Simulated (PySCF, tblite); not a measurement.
# C4H8BrGeN: geometry, infrared bands and NMR shifts

What infrared bands and NMR shifts should C4H8BrGeN (`C#CC[CH2][Ge@@H]([NH2])[Br]`) show?

Computed with tblite 0.8.0 and PySCF 2.14.0, with density-fitted response routines of our own, on a single molecule in the gas phase. Atoms are numbered from 0 throughout.

**1. The molecule as given**

15 atoms, charge 0, multiplicity 1; geometry from: force field or distance geometry start.

Bonds of the start (Å): C0–C1 1.22, C1–C2 1.46, C2–C3 1.54, C3–Ge4 1.95, Ge4–N5 1.86, Ge4–Br6 2.33, C0–H7 1.05, C2–H8 1.11, C2–H9 1.11, C3–H10 1.10, C3–H11 1.12, Ge4–H12 1.55, N5–H13 1.04, N5–H14 1.03.

**2. Optimising the geometry with GFN2-xTB**

The job: settings as JSON, then the geometry in Å.

```
{"job": {"kind": "relax", "xc": "GFN2-xTB", "basis": "xTB"}, "charge": 0, "multiplicity": 1}
C      3.567800    -0.449100    -0.162400
C      2.409600    -0.192500     0.113000
C      1.031000     0.102700     0.472700
C      0.150500     0.121400    -0.793000
Ge    -1.702900     0.510700    -0.318400
N     -2.332600    -0.747100     0.895900
Br    -1.844300     2.644300     0.601600
H      4.570300    -0.660400    -0.407000
H      0.990300     1.097300     0.963900
H      0.650800    -0.664700     1.185300
H      0.509200     0.884100    -1.499200
H      0.181100    -0.883800    -1.277500
H     -2.572700     0.457000    -1.599900
H     -3.337000    -0.543800     1.043500
H     -2.275500    -1.667900     0.428800
```

Run with:

```bash
$ OMP_NUM_THREADS=1 python probes_run.py task.json out
```

One launch serves the whole session: the jobs run in the order shown.

Standard output:

```text
step      E/eV     max force
  0    -586.26444    2.121
  1    -586.22235    5.681
  2    -586.35500    0.608
  3    -586.37678    0.412
  4    -586.41082    0.372
  5    -586.42161    0.304
  6    -586.44812    0.371
  7    -586.46071    0.333
  8    -586.47310    0.250
  9    -586.47986    0.176
 10    -586.48471    0.151
 11    -586.48790    0.149
 12    -586.49051    0.143
 13    -586.49262    0.108
 14    -586.49427    0.103
 15    -586.49565    0.080
 16    -586.49690    0.098
 17    -586.49789    0.079
 18    -586.49859    0.069
 19    -586.49914    0.072
 20    -586.49961    0.049
 21    -586.49997    0.046
 22    -586.50024    0.045
 23    -586.50047    0.059
 24    -586.50070    0.046
 25    -586.50091    0.032
 26    -586.50105    0.026
 27    -586.50115    0.041
 28    -586.50124    0.036
 29    -586.50130    0.019
 30    -586.50134    0.015
 31    -586.50136    0.018
 32    -586.50140    0.026
 33    -586.50145    0.027
 34    -586.50151    0.022
 35    -586.50156    0.021
 36    -586.50160    0.021
 37    -586.50168    0.029
 38    -586.50179    0.038
 39    -586.50193    0.034
 40    -586.50203    0.021
 41    -586.50209    0.020
 42    -586.50214    0.018
 43    -586.50220    0.022
 44    -586.50226    0.016
 45    -586.50230    0.014
 46    -586.50232    0.014
 47    -586.50235    0.016
 48    -586.50239    0.018
 49    -586.50241    0.012
 50    -586.50243    0.008
```

Relaxation path: (not every step is listed) (the energy doesn't fall at every step)

| step | energy from step 0 (eV) | largest force (eV/Å) |
| --- | --- | --- |
| 0 | 0.0000 | 2.1208 |
| 1 | 0.0421 | 5.6805 |
| 2 | -0.0906 | 0.6085 |
| 3 | -0.1123 | 0.4121 |
| 4 | -0.1464 | 0.3716 |
| 5 | -0.1572 | 0.3039 |
| 6 | -0.1837 | 0.3709 |
| 7 | -0.1963 | 0.3331 |
| 8 | -0.2087 | 0.2497 |
| 11 | -0.2235 | 0.1485 |
| 14 | -0.2298 | 0.1031 |
| 17 | -0.2334 | 0.0788 |
| 20 | -0.2352 | 0.0491 |
| 23 | -0.2360 | 0.0588 |
| 26 | -0.2366 | 0.0263 |
| 29 | -0.2369 | 0.0193 |
| 32 | -0.2370 | 0.0256 |
| 35 | -0.2371 | 0.0209 |
| 38 | -0.2373 | 0.0382 |
| 41 | -0.2376 | 0.0204 |
| 44 | -0.2378 | 0.0162 |
| 45 | -0.2379 | 0.0144 |
| 46 | -0.2379 | 0.0139 |
| 47 | -0.2379 | 0.0157 |
| 48 | -0.2379 | 0.0179 |
| 49 | -0.2380 | 0.0116 |
| 50 | -0.2380 | 0.0079 |

Distances of close pairs at the start and the end, largest changes first:

| bond | before (Å) | after (Å) | change (Å) |
| --- | --- | --- | --- |
| Ge4–Br6 | 2.328 | 2.286 | -0.042 |
| Ge4–N5 | 1.858 | 1.818 | -0.041 |
| C3–Ge4 | 1.952 | 1.989 | +0.037 |
| N5–H14 | 1.034 | 1.008 | -0.026 |
| C3–H11 | 1.116 | 1.091 | -0.025 |
| N5–H13 | 1.035 | 1.010 | -0.025 |
| C0–C1 | 1.218 | 1.197 | -0.021 |
| C2–H9 | 1.114 | 1.095 | -0.019 |

The end geometry stands in the next job.

**3. Infrared spectrum with GFN2-xTB**

The job: settings as JSON, then the geometry in Å.

```
{"job": {"kind": "ir", "xc": "GFN2-xTB", "basis": "xTB"}, "charge": 0, "multiplicity": 1}
C      3.532767    -0.455530    -0.148009
C      2.406422    -0.196588     0.161753
C      1.023978     0.110914     0.463138
C      0.185567     0.104970    -0.816686
Ge    -1.731074     0.484933    -0.442230
N     -2.337537    -0.710052     0.785858
Br    -1.942613     2.480312     0.652044
H      4.529141    -0.675965    -0.390032
H      0.973727     1.095109     0.942196
H      0.635271    -0.629902     1.169715
H      0.575635     0.843771    -1.519671
H      0.259436    -0.868183    -1.304571
H     -2.612262     0.648583    -1.691498
H     -3.227274    -0.534896     1.231177
H     -2.275599    -1.689486     0.553902
```

Standard output:

```text
mode    cm-1     km/mol
  1      39.2      3.38
  2      47.1      0.29
  3      84.4      1.98
  4     129.9      1.23
  5     155.7      1.55
  6     160.1      0.82
  7     202.1     34.71
  8     249.5     15.80
  9     285.3      9.88
 10     301.1      0.73
 11     398.5      4.41
 12     496.6    184.30
 13     584.5     43.25
 14     627.7    112.35
 15     639.4    127.15
 16     641.8     31.46
 17     645.0     74.98
 18     681.0     44.60
 19     704.8     62.50
 20     757.6    184.89
 21     900.5     31.86
 22     986.5      8.36
 23    1054.7      3.95
 24    1106.4      8.56
 25    1186.3      6.34
 26    1244.1      2.03
 27    1315.3      8.25
 28    1442.9      1.79
 29    1458.3      4.58
 30    1486.6     51.02
 31    1713.2    479.02
 32    2295.3     17.83
 33    2925.8     16.32
 34    2942.1     30.70
 35    2956.7     48.49
 36    2972.8     19.05
 37    3399.3      3.70
 38    3431.5      2.79
 39    3468.5      3.71
```

Which atoms move in the most intense modes:

| cm⁻¹ | km/mol | atoms |
| --- | --- | --- |
| 497 | 184.3 | N5 39 %, H13 30 %, H14 25 % |
| 628 | 112.3 | H12 87 % |
| 639 | 127.2 | H12 51 %, H7 19 %, C3 12 % |
| 645 | 75.0 | N5 46 %, H14 19 %, Ge4 14 %, H13 13 % |
| 705 | 62.5 | H10 25 %, H11 22 %, C3 14 % |
| 758 | 184.9 | H13 36 %, H14 34 %, N5 11 % |
| 1487 | 51.0 | H13 46 %, H14 45 % |
| 1713 | 479.0 | H12 98 % |

**4. Shielding tensors: PBE0/pcSseg-1**

Same as in step 3 but for these lines:

```diff
@@ -1,2 +1,2 @@
-{"job": {"kind": "ir", "xc": "GFN2-xTB", "basis": "xTB"}, "charge": 0, "multiplicity": 1}
+{"job": {"kind": "nmr", "xc": "PBE0", "basis": "pcSseg-1"}, "charge": 0, "multiplicity": 1}
 C      3.532767    -0.455530    -0.148009
```

Level: GIAO PBE0/pcSseg-1 NMR shielding, non-relativistic, gas phase.

Standard output:

```text
coarse grid: 60368 points
cycle   1  E = -4861.6857295816  dE = -1.146e+00  |g| = 1.208e+00  |ddm| = 3.920e+00
cycle   2  E = -4861.6247201433  dE =  6.101e-02  |g| = 1.174e+00  |ddm| = 1.479e+00
cycle   3  E = -4861.7975012515  dE = -1.728e-01  |g| = 2.346e-01  |ddm| = 9.661e-01
cycle   4  E = -4861.8063017314  dE = -8.800e-03  |g| = 6.189e-02  |ddm| = 2.098e-01
cycle   5  E = -4861.8069541514  dE = -6.524e-04  |g| = 1.643e-02  |ddm| = 6.144e-02
cycle   6  E = -4861.8070023499  dE = -4.820e-05  |g| = 3.135e-03  |ddm| = 1.535e-02
cycle   7  E = -4861.8070037830  dE = -1.433e-06  |g| = 1.661e-03  |ddm| = 4.002e-03
final grid: 124912 points
cycle   8  E = -4861.8069724239  dE =  2.340e-06  |g| = 3.520e-03  |ddm| = 4.235e-03
cycle   9  E = -4861.8069605735  dE =  1.185e-05  |g| = 7.743e-03  |ddm| = 7.562e-03
cycle  10  E = -4861.8069754888  dE = -1.492e-05  |g| = 2.108e-04  |ddm| = 5.183e-03
cycle  11  E = -4861.8069754983  dE = -9.498e-09  |g| = 2.018e-05  |ddm| = 2.253e-04
cycle  12  E = -4861.8069754984  dE = -7.640e-11  |g| = 6.701e-06  |ddm| = 2.747e-05
converged SCF energy = -4861.8069754984

GIAO shielding tensors (ppm)
atom      isotropic    diamagn.    paramagn.     s11        s22        s33       span
  0 C      111.677     257.225    -145.549     40.110     42.325    252.595    212.485
  1 C       96.337     256.790    -160.453     -9.569      0.533    298.046    307.615
  2 C      172.563     249.627     -77.064    161.609    170.437    185.644     24.035
  3 C      161.211     252.927     -91.716    145.427    158.760    179.447     34.020
  4 Ge    1269.685    2752.280   -1482.596   1177.747   1282.907   1348.400    170.653
  5 N      248.660     317.161     -68.501    199.974    254.548    291.459     91.485
  6 Br    2704.151    3124.098    -419.947   2430.691   2768.343   2913.419    482.728
  7 H       30.273      33.868      -3.595     24.920     24.948     40.952     16.032
  8 H       28.966      28.304       0.661     21.179     31.606     34.112     12.933
  9 H       29.057      29.494      -0.438     21.899     31.621     33.650     11.751
 10 H       30.246      30.691      -0.444     25.688     29.321     35.730     10.042
 11 H       30.302      31.620      -1.318     25.435     29.381     36.089     10.654
 12 H       25.113      26.155      -1.043     17.850     19.791     37.698     19.849
 13 H       31.175      28.660       2.515     22.227     28.125     43.172     20.945
 14 H       31.746      31.363       0.382     22.930     26.876     45.431     22.501
```

Wall time 72 s (1 thread of Arm Neoverse N1, shared host); peak memory 0.87 GiB.

Shifts follow as δ = σ(reference) − σ, with reference shieldings (ppm) from runs at the same level and on the same kind of geometry: ¹H TMS 31.72, ¹³C TMS 186.9, ¹⁵N NH3 267.7, ⁷³Ge GeMe4 1331, ⁷⁹Br HBr 2622. The references are single molecules in the gas phase, so shifts against H2O, NH3, PH3, H3PO4 or CFCl3 are not on the usual liquid scales and can be off by tens of ppm. Atoms listed in one row are averaged.

| atoms | environment | σ (ppm) | δ (ppm) |
| --- | --- | --- | --- |
| C1 | alkyne carbon | 96.3 | 90.6 |
| C0 | terminal alkyne carbon | 111.7 | 75.2 |
| C3 | sp3 CH2 bonded to Ge | 161.2 | 25.7 |
| C2 | propargylic sp3 CH2 | 172.6 | 14.4 |
| H12 | hydrogen on a germanium bonded to C, Br, N | 25.11 | 6.60 |
| H8 | hydrogen on a propargylic sp3 CH2 | 28.97 | 2.75 |
| H9 | hydrogen on a propargylic sp3 CH2 | 29.06 | 2.66 |
| H10 | hydrogen on an sp3 CH2 bonded to Ge | 30.25 | 1.47 |
| H7 | hydrogen on a terminal alkyne carbon | 30.27 | 1.44 |
| H11 | hydrogen on an sp3 CH2 bonded to Ge | 30.30 | 1.42 |
| H13, H14 | hydrogen on a nitrogen bonded to Ge | 31.46 | 0.26 |
| Ge4 | germanium bonded to C, Br, N, H | 1270 | 61 |
| N5 | nitrogen bonded to Ge, 2 H | 248.7 | 19.1 |
| Br6 | bromine bonded to Ge | 2704 | -82 |

Charges from the same density, by scheme (e):

| atoms | Mulliken | IAO | Hirshfeld | ESP fit |
| --- | --- | --- | --- | --- |
| C0 | -0.38 | -0.26 | -0.13 | -0.48 |
| C1 | 0.18 | -0.02 | -0.04 | -0.08 |
| C2 | -0.16 | -0.27 | -0.06 | 0.24 |
| C3 | -0.52 | -0.49 | -0.14 | -0.18 |
| Ge4 | 0.90 | 0.87 | 0.41 | 0.40 |
| N5 | -0.68 | -0.81 | -0.32 | -1.01 |
| Br6 | -0.39 | -0.28 | -0.15 | -0.18 |

Mayer bond orders: C0–C1 2.51, C1–C2 1.13, C2–C3 1.02, C3–Ge4 0.94, Ge4–N5 0.94, Ge4–Br6 0.89.

**5. Summary of results**

```
                                                              quantity                                         value
                             strongest single infrared mode (GFN2-xTB)                         1713 cm⁻¹, 479 km/mol
                                          zero-point energy (GFN2-xTB)                                 65.9 kcal/mol
                                ¹³C shifts against TMS (PBE0/pcSseg-1)                    90.6, 75.2, 25.7, 14.4 ppm
¹H shifts against TMS (PBE0/pcSseg-1, means over atoms taken as alike)  6.60, 2.75, 2.66, 1.47, 1.44, 1.42, 0.26 ppm
                             ⁷³Ge shifts against GeMe4 (PBE0/pcSseg-1)                                        61 ppm
                                ¹⁵N shifts against NH3 (PBE0/pcSseg-1)                                      19.1 ppm
                               ⁷⁹Br shifts against HBr (PBE0/pcSseg-1)                                       -82 ppm
```

**Reading.** Relaxing lowered the energy by 0.238 eV in 50 steps; the close pair that moved most is Ge4–Br6, from 2.328 to 2.286 Å. No mode is imaginary among the 39: a minimum at this level. The strongest single mode, at 1713 cm⁻¹, moves mainly H12. Unscaled tight-binding wavenumbers are off by several per cent, some by more. Its intensities can rank the bands wrongly. At PBE0/pcSseg-1: Shielding is most anisotropic at Br6 (span 483 ppm, paramagnetic term -420 ppm). Spin-orbit coupling is left out, which matters for shieldings and couplings at and beside the heavy atoms.
